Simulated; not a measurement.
Write a Python script for the DFT code, driven from Python that makes energies of removing a hydrogen of C3H7NO, SMILES C=COCN. Settings (for the species named): Hartree-Fock, def2-SVPD basis, multiplicity 1.

```xyz
12

C    -0.0839    0.0776    2.0436
C    -0.3642   -0.8859    1.1784
O    -0.2378   -0.9177   -0.1907
C     0.3429    0.2680   -0.8206
N     0.3718    0.0076   -2.2628
H    -0.3087   -0.0051    3.0924
H     0.2569    1.0971    1.7269
H    -0.6821   -1.8320    1.5122
H    -0.4307    1.0972   -0.6031
H     1.2600    0.5317   -0.4096
H    -0.5180   -0.4060   -2.5202
H     0.4708    0.9122   -2.7126
```

Script `bde.py`:
```python
# -*- coding: utf-8 -*-
'''Cost of removing each kind of hydrogen from C3H7NO, fragments frozen.'''

import dft as az


def single_point(molecule, charge=0, unpaired=0):
    calc = molecule.calculation().basis(gaussian='def2-SVPD').functional('hf')
    if charge:
        calc = calc.charge(charge)
    if unpaired:
        calc = calc.spin('collinear', total=unpaired)
    return calc.run().report['free_energy_ev']

def without(molecule, index):
    rest = az.Crystal.molecule()
    for i, site in enumerate(molecule.cartesian_sites):
        if i != index:
            rest = rest.atom(site.symbol, site.position_ang)
    return rest

c3h7no = (
    az.Crystal.molecule()
    .atom('C', (-0.0839, 0.0776, 2.0436))
    .atom('C', (-0.3642, -0.8859, 1.1784))
    .atom('O', (-0.2378, -0.9177, -0.1907))
    .atom('C', (0.3429, 0.268, -0.8206))
    .atom('N', (0.3718, 0.0076, -2.2628))
    .atom('H', (-0.3087, -0.0051, 3.0924))
    .atom('H', (0.2569, 1.0971, 1.7269))
    .atom('H', (-0.6821, -1.832, 1.5122))
    .atom('H', (-0.4307, 1.0972, -0.6031))
    .atom('H', (1.26, 0.5317, -0.4096))
    .atom('H', (-0.518, -0.406, -2.5202))
    .atom('H', (0.4708, 0.9122, -2.7126))
)

whole = single_point(c3h7no, 0)
hydrogen = single_point(az.Crystal.molecule().atom('H', (0, 0, 0)), 0, 1)
print(f'E(molecule) = {whole:.5f} eV, E(H) = {hydrogen:.5f} eV')
for index in [6, 7, 9]:
    radical = single_point(without(c3h7no, index), 0, 1)
    print(f'H{index}: homolysis {(radical + hydrogen - whole):.3f} eV')
```

`python bde.py` gives:
```text
E(molecule) = -6714.75359 eV, E(H) = -13.58606 eV
H6: homolysis 4.001 eV
H7: homolysis 3.988 eV
H9: homolysis 3.793 eV
```

What to keep in mind:
- Total energies depend on the basis set; only differences at equal settings carry meaning.
- The geometry is a force-field or estimated start, not a minimum of this method, and the basis set is short of its limit. All parts are taken at fixed geometry, without zero-point energy.
- The expectation value of S² is noticeably off S(S+1) in at least one run, so that state is spin-contaminated.
- Hartree-Fock leaves correlation out, so bond, atomisation and ionisation energies come out well too low.
- Timing: 19 s on 1 thread of Arm Neoverse V2, with other jobs on the host, peak memory 0.55 GiB.
